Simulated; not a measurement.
**C2HClF2Zr: trial inputs and their diagnosis**

3 inputs were typed for C2HClF2Zr. Each is run as it stands; the log then has to tell whether the result can be used.

The runs use an electronic-structure code, Gaussian basis; the settings change from run to run.

## (1) The molecule

The structure was relaxed beforehand with PBE0-D4 in a triple-zeta def2 set. Zr takes a core potential in def2 sets; no spin-orbit term is included.

SMILES `C#[C][Zr]([F])([F])[Cl]`, 7 atoms, charge 0, spin multiplicity 1.

Atoms are counted from 1 here; the program's logs count them from 0.

Bond lengths: C1–C2 1.215 Å, C1–H7 1.068 Å, C2–Zr3 2.167 Å, Zr3–F4 1.885 Å, Zr3–F5 1.885 Å, Zr3–Cl6 2.335 Å. Angles: C2–C1–H7 180.0°, C1–C2–Zr3 179.4°, C2–Zr3–F4 108.7°, C2–Zr3–F5 108.7°, C2–Zr3–Cl6 108.9°, F4–Zr3–F5 109.5°, F4–Zr3–Cl6 110.5°, F5–Zr3–Cl6 110.5°.

## (2) Try 1

File in.yaml:

```yaml
crystal:
  periodic: [true, true, true]
  atoms:
    - {symbol: C, position_ang: [1.694350, -0.989679, 1.071175]}
    - {symbol: C, position_ang: [0.778304, -0.463976, 0.470649]}
    - {symbol: Zr, position_ang: [-0.848843, 0.462938, -0.619315]}
    - {symbol: F, position_ang: [-2.024903, -0.884533, -1.213578]}
    - {symbol: F, position_ang: [-0.137925, 1.377542, -2.105924]}
    - {symbol: Cl, position_ang: [-1.960168, 1.949075, 0.797783]}
    - {symbol: H, position_ang: [2.499184, -1.451376, 1.599201]}
basis:
  gaussian: {orbitals: cc-pVTZ-DK}
total_charge: 1
magnetization: {spin_polarized: true, initial_magnetization: 1}
hamiltonian: {xc: {name: r2SCAN0}}
```

The run is started by

```console
$ dft run in.yaml --threads 4 --pin off --events-out ev --progress --plain --max-ram 10444MiB
```

What it wrote:

```text
Error: YAML parse error: error: line 2 column 3: crystal: missing field `lattice` (a structure is typed as `lattice` and `atoms`, a molecule's as `atoms` in Å alone, or read from a run's directory, `checkpoint`)
 --> <input>:2:3
  |
1 | crystal:
2 |   periodic: [true, true, true]
  |   ^ crystal: missing field `lattice` (a structure is typed as `lattice` and `atoms`, a molecule's as `atoms` in Å alone, or read from a run's directory, `checkpoint`)
3 |   atoms:
4 |     - {symbol: C, position_ang: [1.694350, -0.989679, 1.071175]}
  |
```

Run time: 0.05 s. Hardware: 4 threads of Intel Xeon at 2.80GHz, shared host.

**Diagnosis.** Refused before any calculation. The molecule is marked periodic without a cell. It also asks for charge 1 and multiplicity 2, another species or state than the molecule above. Cure: set periodic to false, or give a lattice, and set charge and spin to those of the species named.

## (3) Try 2

File in.yaml:

```yaml
crystal:
  periodic: [true, true, true]
  atoms:
    - {symbol: C, position_ang: [1.732322, -1.014753, 1.165515]}
    - {symbol: C, position_ang: [0.812216, -0.498865, 0.435645]}
    - {symbol: Zr, position_ang: [-0.810557, 0.445770, -0.664254]}
    - {symbol: F, position_ang: [-2.088685, -0.929067, -1.291675]}
    - {symbol: F, position_ang: [-0.118832, 1.415659, -2.103023]}
    - {symbol: Cl, position_ang: [-1.922465, 1.920679, 0.856816]}
    - {symbol: H, position_ang: [2.474381, -1.377665, 1.569897]}
basis:
  gaussian: {orbitals: cc-pVTZ-DK, nuclear_model: gaussian}
total_charge: -1
magnetization: {spin_polarized: true, initial_magnetization: 1}
hamiltonian: {xc: {name: B97M-V}}
accuracy: high
output: {forces: true}
```

Same command.

What it wrote:

```text
Error: YAML parse error: error: line 2 column 3: crystal: missing field `lattice` (a structure is typed as `lattice` and `atoms`, a molecule's as `atoms` in Å alone, or read from a run's directory, `checkpoint`)
 --> <input>:2:3
  |
1 | crystal:
2 |   periodic: [true, true, true]
  |   ^ crystal: missing field `lattice` (a structure is typed as `lattice` and `atoms`, a molecule's as `atoms` in Å alone, or read from a run's directory, `checkpoint`)
3 |   atoms:
4 |     - {symbol: C, position_ang: [1.732322, -1.014753, 1.165515]}
  |
```

Wall time 0.05 s (4 threads of Intel Xeon at 2.80GHz, shared host).

Diagnosis: The program refused the input. The molecule is marked periodic without a cell. It also asks for charge -1 and multiplicity 2, another species or state than the molecule above. Its coordinates are also moved off the relaxed structure (shortest distance 0.92 Å, against 1.07 Å), and have to be restored too. Cure: set periodic to false, or give a lattice, and set charge and spin to those of the species named.

## (4) Try 3

File in.yaml:

```yaml
crystal:
  periodic: [true, true, true]
  atoms:
    - {symbol: C, position_ang: [1.694350, -0.989679, 1.071175]}
    - {symbol: C, position_ang: [0.778304, -0.463976, 0.470649]}
    - {symbol: Zr, position_ang: [-0.848843, 0.462938, -0.619315]}
    - {symbol: F, position_ang: [-2.024903, -0.884533, -1.213578]}
    - {symbol: F, position_ang: [-0.137925, 1.377542, -2.105924]}
    - {symbol: Cl, position_ang: [-1.960168, 1.949075, 0.797783]}
    - {symbol: H, position_ang: [2.499184, -1.451376, 1.599201]}
basis:
  gaussian: {orbitals: def2-TZVP, final_grid: {core_spheres: 8, valence_spheres: 7, degree: 23}}
hamiltonian: {xc: {name: r2SCANh}, dispersion: d4}
```

The command is unchanged.

What it wrote:

```text
Error: YAML parse error: error: line 2 column 3: crystal: missing field `lattice` (a structure is typed as `lattice` and `atoms`, a molecule's as `atoms` in Å alone, or read from a run's directory, `checkpoint`)
 --> <input>:2:3
  |
1 | crystal:
2 |   periodic: [true, true, true]
  |   ^ crystal: missing field `lattice` (a structure is typed as `lattice` and `atoms`, a molecule's as `atoms` in Å alone, or read from a run's directory, `checkpoint`)
3 |   atoms:
4 |     - {symbol: C, position_ang: [1.694350, -0.989679, 1.071175]}
  |
```

Run time: 0.05 s. Hardware: 4 threads of Intel Xeon at 2.80GHz, shared host.

Diagnosis: Refused before any calculation. The molecule is marked periodic without a cell. Fix: set periodic to false, or give a lattice.

## (5) How the tries ended

```tsv
try	level	ended	cause	time
1	r2SCAN0/cc-pVTZ-DK	refused	the molecule is marked periodic without a cell	0.05 s
2	B97M-V/cc-pVTZ-DK	refused	the molecule is marked periodic without a cell	0.05 s
3	r2SCANh/def2-TZVP	refused	the molecule is marked periodic without a cell	0.05 s
```

3 refused. A refusal costs next to no computing time.
